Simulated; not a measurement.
# Mg started in the widest void in zincblende GaP, 65 atoms, charge +2

How high is the barrier for this jump? The start is relaxed, a band joins it to the far end, and PBEsol and HSE06 are the levels used.

Program: an electronic-structure code, PAW, plane waves. These are calculated values, not measurements.

### Step 1. The system as built

65 atoms (32 Ga, 32 P, 1 Mg); a = 10.877 Å, b = 10.877 Å, c = 10.877 Å, α = 90.00°, β = 90.00°, γ = 90.00°. All atoms were shaken off their sites by about 0.02 Å along each axis. Defect site 1: (0.375, 0.375, 0.375).

Plan of the steps: (2) PBEsol relaxation at the single k point (¼, ¼, ¼), on 1 × NVIDIA GB200 with 8 threads of Arm Neoverse-V2; (3) HSE06 single point at the single k point (¼, ¼, ¼), on 1 × NVIDIA GB200 with 8 threads of Arm Neoverse-V2; (4) PBEsol band at the single k point (¼, ¼, ¼), on 1 × NVIDIA GB200 with 8 threads of Arm Neoverse-V2; (5) HSE06 single point at the single k point (¼, ¼, ¼), on 1 × NVIDIA GB200 with 8 threads of Arm Neoverse-V2.

### Step 2. PBEsol relaxation in the fixed cell

The input, in.yaml:

```yaml
crystal:
  lattice:
    - [10.876976, 0.000000, 0.000000]
    - [0.000000, 10.876976, 0.000000]
    - [0.000000, 0.000000, 10.876976]
  atoms:
    - { symbol: Ga, position: [0.999276, 0.999443, 0.000975] }
    - { symbol: Ga, position: [0.996058, 0.998968, 0.498583] }
    - { symbol: Ga, position: [0.000215, 0.499805, 0.001555] }
    - { symbol: Ga, position: [0.002505, 0.499844, 0.499662] }
    - { symbol: Ga, position: [0.499164, 0.997965, 0.998044] }
    - { symbol: Ga, position: [0.501980, 0.998970, 0.499333] }
    - { symbol: Ga, position: [0.503637, 0.503423, 0.999946] }
    - { symbol: Ga, position: [0.501292, 0.498688, 0.498335] }
    - { symbol: Ga, position: [0.249636, 0.249398, 0.000518] }
    - { symbol: Ga, position: [0.249097, 0.249227, 0.499632] }
    - { symbol: Ga, position: [0.247985, 0.749724, 0.001250] }
    - { symbol: Ga, position: [0.251079, 0.750638, 0.501019] }
    - { symbol: Ga, position: [0.748955, 0.251556, 0.998076] }
    - { symbol: Ga, position: [0.747687, 0.248755, 0.500871] }
    - { symbol: Ga, position: [0.748473, 0.750397, 0.001096] }
    - { symbol: Ga, position: [0.745574, 0.748592, 0.501710] }
    - { symbol: Ga, position: [0.249161, 0.000521, 0.248758] }
    - { symbol: Ga, position: [0.252381, 0.000259, 0.751268] }
    - { symbol: Ga, position: [0.249296, 0.499749, 0.250021] }
    - { symbol: Ga, position: [0.249201, 0.501444, 0.749500] }
    - { symbol: Ga, position: [0.748907, 0.999416, 0.250149] }
    - { symbol: Ga, position: [0.748822, 0.003402, 0.749746] }
    - { symbol: Ga, position: [0.751409, 0.498246, 0.249956] }
    - { symbol: Ga, position: [0.748276, 0.500380, 0.749919] }
    - { symbol: Ga, position: [0.999788, 0.249413, 0.251032] }
    - { symbol: Ga, position: [0.000108, 0.250444, 0.749953] }
    - { symbol: Ga, position: [0.001681, 0.748155, 0.248724] }
    - { symbol: Ga, position: [0.000153, 0.750281, 0.748519] }
    - { symbol: Ga, position: [0.501313, 0.250819, 0.247298] }
    - { symbol: Ga, position: [0.500846, 0.250371, 0.752448] }
    - { symbol: Ga, position: [0.500147, 0.752257, 0.250250] }
    - { symbol: Ga, position: [0.502021, 0.750056, 0.751868] }
    - { symbol: P, position: [0.123106, 0.124631, 0.125142] }
    - { symbol: P, position: [0.125555, 0.127450, 0.625655] }
    - { symbol: P, position: [0.127023, 0.624594, 0.124629] }
    - { symbol: P, position: [0.123697, 0.622395, 0.622005] }
    - { symbol: P, position: [0.625094, 0.124551, 0.123582] }
    - { symbol: P, position: [0.623509, 0.124224, 0.624702] }
    - { symbol: P, position: [0.624354, 0.626052, 0.123265] }
    - { symbol: P, position: [0.624192, 0.627289, 0.627238] }
    - { symbol: P, position: [0.375106, 0.374716, 0.123894] }
    - { symbol: P, position: [0.373726, 0.376519, 0.627915] }
    - { symbol: P, position: [0.375518, 0.871645, 0.126437] }
    - { symbol: P, position: [0.377686, 0.872817, 0.624381] }
    - { symbol: P, position: [0.873319, 0.372791, 0.123152] }
    - { symbol: P, position: [0.875132, 0.376273, 0.625185] }
    - { symbol: P, position: [0.873542, 0.877887, 0.124545] }
    - { symbol: P, position: [0.873546, 0.874910, 0.623373] }
    - { symbol: P, position: [0.374229, 0.127996, 0.374560] }
    - { symbol: P, position: [0.375758, 0.126529, 0.878837] }
    - { symbol: P, position: [0.377910, 0.623605, 0.373614] }
    - { symbol: P, position: [0.377520, 0.625854, 0.877040] }
    - { symbol: P, position: [0.879447, 0.123674, 0.379254] }
    - { symbol: P, position: [0.872937, 0.124990, 0.875426] }
    - { symbol: P, position: [0.873614, 0.625046, 0.376676] }
    - { symbol: P, position: [0.878473, 0.624427, 0.874524] }
    - { symbol: P, position: [0.125595, 0.376488, 0.376914] }
    - { symbol: P, position: [0.124690, 0.374286, 0.876751] }
    - { symbol: P, position: [0.126429, 0.874794, 0.372603] }
    - { symbol: P, position: [0.125590, 0.877362, 0.877026] }
    - { symbol: P, position: [0.627508, 0.372487, 0.373879] }
    - { symbol: P, position: [0.623031, 0.376360, 0.875245] }
    - { symbol: P, position: [0.626625, 0.873434, 0.378000] }
    - { symbol: P, position: [0.624697, 0.873390, 0.875829] }
    - { symbol: Mg, position: [0.377774, 0.376154, 0.373754] }
  symmetry: { detect: false }
kpoints:
  mp_grid: { grid: [1, 1, 1], shift: [0.25, 0.25, 0.25] }
hamiltonian:
  xc: pbesol
total_charge: 2
scf:
  occupations: { method: fermi_dirac, width: 0.01 }
relax:
  f_tol: 0.03
  max_steps: 80
  escape_saddle: false
  adjacent_minimum: "off"
output:
  forces: true
  eigenvalues: true
  populations: true
  charged_corrections: { epsilon: 11.1 }
```

The run is started by

```
$ dft run in.yaml --threads 8 --pin off --max-ram 118750MiB --runs-dir r --events-out ev --progress --plain --backend cuda --devices 0, --max-vram 170GiB
```

Only the run's report was kept, not its log:

| item | value |
| --- | --- |
| plane waves | 25269 |
| k points | 1 |
| bands | 357 |
| electrons | 584 |
| SCF iterations of the last step | 6 |
| free energy (eV) | -145416.2978 |
| E at zero smearing (eV) | -145416.2978 |
| Fermi energy (eV) | 7.847 |
| largest force (eV/Å) | 0.026 on atom 51 |
| monopole term (eV) | 0.677 |

Wall time 4 s (1 × NVIDIA GB200 with 8 threads of Arm Neoverse-V2, shared host); peak host memory 2 GiB.

Recorded steps of the relaxation:

| accepted step | energy change (eV) | largest force component (eV/Å) | SCF cycles |
| --- | --- | --- | --- |
| 1 | 0.000 | 2.191 | 6 |
| 2 | -1.399 | 0.775 | 6 |
| 3 | -1.585 | 0.076 | 5 |
| 4 | -1.587 | 0.021 | 6 |

Largest shifts, less the median shift:

| atom | shift (Å) | dx | dy | dz |
| --- | --- | --- | --- | --- |
| Ga8 | 0.266 | 0.133 | 0.161 | 0.165 |
| Ga19 | 0.218 | -0.119 | 0.134 | -0.125 |
| Ga10 | 0.210 | -0.114 | -0.115 | 0.133 |
| Ga29 | 0.202 | 0.115 | -0.134 | -0.097 |
| P34 | 0.150 | -0.085 | -0.106 | 0.063 |
| P35 | 0.148 | -0.101 | 0.077 | -0.075 |
| P40 | 0.146 | 0.106 | 0.071 | 0.072 |
| P37 | 0.121 | 0.070 | -0.073 | -0.065 |

The shell about the placed atom Mg65 (Å):

| atom | before (Å) | after (Å) | own shift (Å) |
| --- | --- | --- | --- |
| Ga29 | 2.357 | 2.580 | 0.202 |
| Ga19 | 2.360 | 2.581 | 0.217 |
| Ga10 | 2.396 | 2.582 | 0.212 |
| Ga8 | 2.328 | 2.589 | 0.264 |
| P61 | 2.717 | 2.701 | 0.047 |
| P51 | 2.692 | 2.702 | 0.036 |
| P42 | 2.765 | 2.707 | 0.043 |
| P41 | 2.718 | 2.724 | 0.017 |

Spacing of the frontier levels at the single k point (¼, ¼, ¼): 1.73 eV (6.979 to 8.709 eV).

### Step 3. Single point with HSE06

The input, in.yaml:

```yaml
crystal:
  lattice:
    - [10.876976, 0.000000, 0.000000]
    - [0.000000, 10.876976, 0.000000]
    - [0.000000, 0.000000, 10.876976]
  atoms:
    - { symbol: Ga, position: [0.999790, 0.999621, 0.999734] }
    - { symbol: Ga, position: [0.997398, 0.997831, 0.497669] }
    - { symbol: Ga, position: [0.997653, 0.497918, 0.997658] }
    - { symbol: Ga, position: [0.000398, 0.501282, 0.501548] }
    - { symbol: Ga, position: [0.498008, 0.997418, 0.997711] }
    - { symbol: Ga, position: [0.501429, 0.999998, 0.501447] }
    - { symbol: Ga, position: [0.501441, 0.501364, 0.000359] }
    - { symbol: Ga, position: [0.513365, 0.513238, 0.513486] }
    - { symbol: Ga, position: [0.248538, 0.248482, 0.999625] }
    - { symbol: Ga, position: [0.238481, 0.238393, 0.511821] }
    - { symbol: Ga, position: [0.251278, 0.752196, 0.997812] }
    - { symbol: Ga, position: [0.249008, 0.750223, 0.501579] }
    - { symbol: Ga, position: [0.752395, 0.251120, 0.997783] }
    - { symbol: Ga, position: [0.750069, 0.248775, 0.501665] }
    - { symbol: Ga, position: [0.750244, 0.750170, 0.000470] }
    - { symbol: Ga, position: [0.753066, 0.753128, 0.498652] }
    - { symbol: Ga, position: [0.248373, 0.999622, 0.248599] }
    - { symbol: Ga, position: [0.251464, 0.997735, 0.752280] }
    - { symbol: Ga, position: [0.238262, 0.511812, 0.238553] }
    - { symbol: Ga, position: [0.249068, 0.501500, 0.750254] }
    - { symbol: Ga, position: [0.752175, 0.997500, 0.251103] }
    - { symbol: Ga, position: [0.750302, 0.000278, 0.750266] }
    - { symbol: Ga, position: [0.750313, 0.501424, 0.249063] }
    - { symbol: Ga, position: [0.753070, 0.498471, 0.753289] }
    - { symbol: Ga, position: [0.999742, 0.248267, 0.248450] }
    - { symbol: Ga, position: [0.997752, 0.251458, 0.752103] }
    - { symbol: Ga, position: [0.997710, 0.752126, 0.251568] }
    - { symbol: Ga, position: [0.000288, 0.750195, 0.750283] }
    - { symbol: Ga, position: [0.511779, 0.238269, 0.238390] }
    - { symbol: Ga, position: [0.501675, 0.248860, 0.750567] }
    - { symbol: Ga, position: [0.501429, 0.750245, 0.249119] }
    - { symbol: Ga, position: [0.498657, 0.753044, 0.753235] }
    - { symbol: P, position: [0.124465, 0.124268, 0.124230] }
    - { symbol: P, position: [0.117613, 0.117522, 0.631470] }
    - { symbol: P, position: [0.117577, 0.631489, 0.117745] }
    - { symbol: P, position: [0.124828, 0.625364, 0.625520] }
    - { symbol: P, position: [0.631436, 0.117608, 0.117596] }
    - { symbol: P, position: [0.625272, 0.124604, 0.625531] }
    - { symbol: P, position: [0.625417, 0.625367, 0.124956] }
    - { symbol: P, position: [0.633760, 0.633620, 0.633841] }
    - { symbol: P, position: [0.374565, 0.374649, 0.125342] }
    - { symbol: P, position: [0.375323, 0.374968, 0.624653] }
    - { symbol: P, position: [0.374829, 0.874630, 0.125721] }
    - { symbol: P, position: [0.375126, 0.874980, 0.624545] }
    - { symbol: P, position: [0.874753, 0.374843, 0.125651] }
    - { symbol: P, position: [0.874954, 0.375114, 0.624360] }
    - { symbol: P, position: [0.875231, 0.874787, 0.124538] }
    - { symbol: P, position: [0.875560, 0.875430, 0.625963] }
    - { symbol: P, position: [0.374598, 0.125128, 0.374853] }
    - { symbol: P, position: [0.374944, 0.125491, 0.874824] }
    - { symbol: P, position: [0.375279, 0.624326, 0.375456] }
    - { symbol: P, position: [0.375148, 0.624370, 0.875227] }
    - { symbol: P, position: [0.874395, 0.125684, 0.374692] }
    - { symbol: P, position: [0.875214, 0.124473, 0.874870] }
    - { symbol: P, position: [0.875101, 0.624250, 0.375372] }
    - { symbol: P, position: [0.875402, 0.625921, 0.875471] }
    - { symbol: P, position: [0.125205, 0.374454, 0.374763] }
    - { symbol: P, position: [0.125640, 0.374889, 0.874662] }
    - { symbol: P, position: [0.125586, 0.874619, 0.375089] }
    - { symbol: P, position: [0.124589, 0.874939, 0.874911] }
    - { symbol: P, position: [0.624445, 0.375139, 0.375286] }
    - { symbol: P, position: [0.624496, 0.375054, 0.875365] }
    - { symbol: P, position: [0.624459, 0.875031, 0.375141] }
    - { symbol: P, position: [0.626121, 0.875311, 0.875465] }
    - { symbol: Mg, position: [0.376102, 0.375941, 0.375795] }
  symmetry: { detect: false }
kpoints:
  mp_grid: { grid: [1, 1, 1], shift: [0.25, 0.25, 0.25] }
hamiltonian:
  xc: hse06
total_charge: 2
scf:
  occupations: { method: fermi_dirac, width: 0.01 }
output:
  forces: true
  eigenvalues: true
  populations: true
  charged_corrections: { epsilon: 11.1 }
  eigenstates: { kpoints: [[0.25, 0.25, 0.25]], e_range: [-6.0, 6.0], localisation: true }
```

The run is started by

```
$ dft run in.yaml --threads 8 --pin off --max-ram 118750MiB --runs-dir r --events-out ev --progress --plain --backend cuda --devices 0, --max-vram 170GiB
```

Only the run's report was kept, not its log:

| item | value |
| --- | --- |
| plane waves | 25269 |
| k points | 1 |
| bands | 357 |
| electrons | 584 |
| SCF iterations | 21 |
| outer exchange loops | 2 |
| free energy (eV) | -147237.9836 |
| E at zero smearing (eV) | -147237.9836 |
| Fermi energy (eV) | 7.905 |
| largest force (eV/Å) | 0.092 on atom 40 |
| monopole term (eV) | 0.677 |

Run time: 23 s. Hardware: 1 × NVIDIA GB200 with 8 threads of Arm Neoverse-V2, shared host; peak host memory 4.2 GiB.

Top filled level 6.606 eV, lowest empty level 9.198 eV: 2.59 eV apart at the single k point (¼, ¼, ¼).

The states next to the gap (eigenstates.tsv), from the top filled level:

| level (eV) | spin | filling | atoms sharing it | main element | its share | largest atom |
| --- | --- | --- | --- | --- | --- | --- |
| -0.52 | both | 2.00 | 45.1 | P | 0.71 | – |
| -0.47 | both | 2.00 | 46.3 | P | 0.72 | – |
| 0.00 | both | 2.00 | 51.4 | P | 0.74 | – |
| 0.00 | both | 2.00 | 51.4 | P | 0.74 | – |
| 2.59 | both | 0.00 | 35.9 | Ga | 0.46 | Mg65 (0.10) |
| 2.80 | both | 0.00 | 57.6 | Ga | 0.53 | – |
| 2.80 | both | 0.00 | 57.7 | Ga | 0.53 | – |
| 2.91 | both | 0.00 | 53.5 | Ga | 0.50 | – |

Forces by HSE06 reach 0.09 eV/Å at most on these atoms (on P40).

### Step 4. The band

in.yaml: that of step 3 with these lines changed.

```diff
@@ -75,3 +75,3 @@
 hamiltonian:
-  xc: hse06
+  xc: pbesol
 total_charge: 2
@@ -79,7 +79,72 @@
   occupations: { method: fermi_dirac, width: 0.01 }
-output:
-  forces: true
-  eigenvalues: true
-  populations: true
-  charged_corrections: { epsilon: 11.1 }
-  eigenstates: { kpoints: [[0.25, 0.25, 0.25]], e_range: [-6.0, 6.0], localisation: true }
+neb:
+  images: 5
+  f_tol: 0.06
+  max_iterations: 90
+  relax_end_points: true
+  final_atoms:
+    - { symbol: Ga, position: [0.999790, 0.999621, 0.999734] }
+    - { symbol: Ga, position: [0.997398, 0.997831, 0.497669] }
+    - { symbol: Ga, position: [0.997653, 0.497918, 0.997658] }
+    - { symbol: Ga, position: [0.000398, 0.501282, 0.501548] }
+    - { symbol: Ga, position: [0.498008, 0.997418, 0.997711] }
+    - { symbol: Ga, position: [0.501429, 0.999998, 0.501447] }
+    - { symbol: Ga, position: [0.501441, 0.501364, 0.000359] }
+    - { symbol: Ga, position: [0.513365, 0.513238, 0.513486] }
+    - { symbol: Ga, position: [0.248538, 0.248482, 0.999625] }
+    - { symbol: Ga, position: [0.238481, 0.238393, 0.511821] }
+    - { symbol: Ga, position: [0.251278, 0.752196, 0.997812] }
+    - { symbol: Ga, position: [0.249008, 0.750223, 0.501579] }
+    - { symbol: Ga, position: [0.752395, 0.251120, 0.997783] }
+    - { symbol: Ga, position: [0.750069, 0.248775, 0.501665] }
+    - { symbol: Ga, position: [0.750244, 0.750170, 0.000470] }
+    - { symbol: Ga, position: [0.753066, 0.753128, 0.498652] }
+    - { symbol: Ga, position: [0.248373, 0.999622, 0.248599] }
+    - { symbol: Ga, position: [0.251464, 0.997735, 0.752280] }
+    - { symbol: Ga, position: [0.238262, 0.511812, 0.238553] }
+    - { symbol: Ga, position: [0.249068, 0.501500, 0.750254] }
+    - { symbol: Ga, position: [0.752175, 0.997500, 0.251103] }
+    - { symbol: Ga, position: [0.750302, 0.000278, 0.750266] }
+    - { symbol: Ga, position: [0.750313, 0.501424, 0.249063] }
+    - { symbol: Ga, position: [0.753070, 0.498471, 0.753289] }
+    - { symbol: Ga, position: [0.999742, 0.248267, 0.248450] }
+    - { symbol: Ga, position: [0.997752, 0.251458, 0.752103] }
+    - { symbol: Ga, position: [0.997710, 0.752126, 0.251568] }
+    - { symbol: Ga, position: [0.000288, 0.750195, 0.750283] }
+    - { symbol: Ga, position: [0.511779, 0.238269, 0.238390] }
+    - { symbol: Ga, position: [0.501675, 0.248860, 0.750567] }
+    - { symbol: Ga, position: [0.501429, 0.750245, 0.249119] }
+    - { symbol: Ga, position: [0.498657, 0.753044, 0.753235] }
+    - { symbol: P, position: [0.124465, 0.124268, 0.124230] }
+    - { symbol: P, position: [0.117613, 0.117522, 0.631470] }
+    - { symbol: P, position: [0.117577, 0.631489, 0.117745] }
+    - { symbol: P, position: [0.124828, 0.625364, 0.625520] }
+    - { symbol: P, position: [0.631436, 0.117608, 0.117596] }
+    - { symbol: P, position: [0.625272, 0.124604, 0.625531] }
+    - { symbol: P, position: [0.625417, 0.625367, 0.124956] }
+    - { symbol: P, position: [0.633760, 0.633620, 0.633841] }
+    - { symbol: P, position: [0.374565, 0.374649, 0.125342] }
+    - { symbol: P, position: [0.375323, 0.374968, 0.624653] }
+    - { symbol: P, position: [0.374829, 0.874630, 0.125721] }
+    - { symbol: P, position: [0.375126, 0.874980, 0.624545] }
+    - { symbol: P, position: [0.874753, 0.374843, 0.125651] }
+    - { symbol: P, position: [0.874954, 0.375114, 0.624360] }
+    - { symbol: P, position: [0.875231, 0.874787, 0.124538] }
+    - { symbol: P, position: [0.875560, 0.875430, 0.625963] }
+    - { symbol: P, position: [0.374598, 0.125128, 0.374853] }
+    - { symbol: P, position: [0.374944, 0.125491, 0.874824] }
+    - { symbol: P, position: [0.375279, 0.624326, 0.375456] }
+    - { symbol: P, position: [0.375148, 0.624370, 0.875227] }
+    - { symbol: P, position: [0.874395, 0.125684, 0.374692] }
+    - { symbol: P, position: [0.875214, 0.124473, 0.874870] }
+    - { symbol: P, position: [0.875101, 0.624250, 0.375372] }
+    - { symbol: P, position: [0.875402, 0.625921, 0.875471] }
+    - { symbol: P, position: [0.125205, 0.374454, 0.374763] }
+    - { symbol: P, position: [0.125640, 0.374889, 0.874662] }
+    - { symbol: P, position: [0.125586, 0.874619, 0.375089] }
+    - { symbol: P, position: [0.124589, 0.874939, 0.874911] }
+    - { symbol: P, position: [0.624445, 0.375139, 0.375286] }
+    - { symbol: P, position: [0.624496, 0.375054, 0.875365] }
+    - { symbol: P, position: [0.624459, 0.875031, 0.375141] }
+    - { symbol: P, position: [0.626121, 0.875311, 0.875465] }
+    - { symbol: Mg, position: [0.501102, 0.500941, 0.250795] }
```

The run is started by

```
$ dft run in.yaml --threads 8 --pin off --max-ram 118750MiB --runs-dir r --events-out ev --progress --plain --backend cuda --devices 0, --max-vram 170GiB
```

From the report of the run (the log itself wasn't saved):

| item | value |
| --- | --- |
| plane waves | 25269 |
| k points | 1 |
| bands | 357 |
| electrons | 584 |
| SCF iterations of the last step | 6 |
| free energy (eV) | -145415.4709 |
| E at zero smearing (eV) | -145415.4709 |
| Fermi energy (eV) | 7.864 |
| largest force (eV/Å) | 0.021 on atom 60 |

Run time: 24 s. Hardware: 1 × NVIDIA GB200 with 8 threads of Arm Neoverse-V2, shared host; peak host memory 2.8 GiB.

Images of the final band:

| image | path (Å) | energy (eV) | Mg65: x | y | z (Å) |
| --- | --- | --- | --- | --- | --- |
| 0 | 0.00 | 0.000 | 4.090 | 4.088 | 4.088 |
| 1 | 0.45 | 0.175 | 4.274 | 4.273 | 3.901 |
| 2 | 0.90 | 0.601 | 4.511 | 4.510 | 3.659 |
| 3 | 1.35 | 0.827 | 4.761 | 4.760 | 3.405 |
| 4 | 1.81 | 0.567 | 5.018 | 5.017 | 3.143 |
| 5 | 2.27 | 0.051 | 5.265 | 5.264 | 2.894 |
| 6 | 2.73 | -0.139 | 5.436 | 5.436 | 2.719 |

At the highest image the nearest atoms to Mg65 are P51 at 2.38 Å, P61 at 2.38 Å, P41 at 2.40 Å, Ga29 at 2.55 Å, Ga19 at 2.55 Å.

The barrier read from these images is 0.83 eV, at the single k point (¼, ¼, ¼) in a cell of 65 atoms.

(Continued in part 2 of 2.)
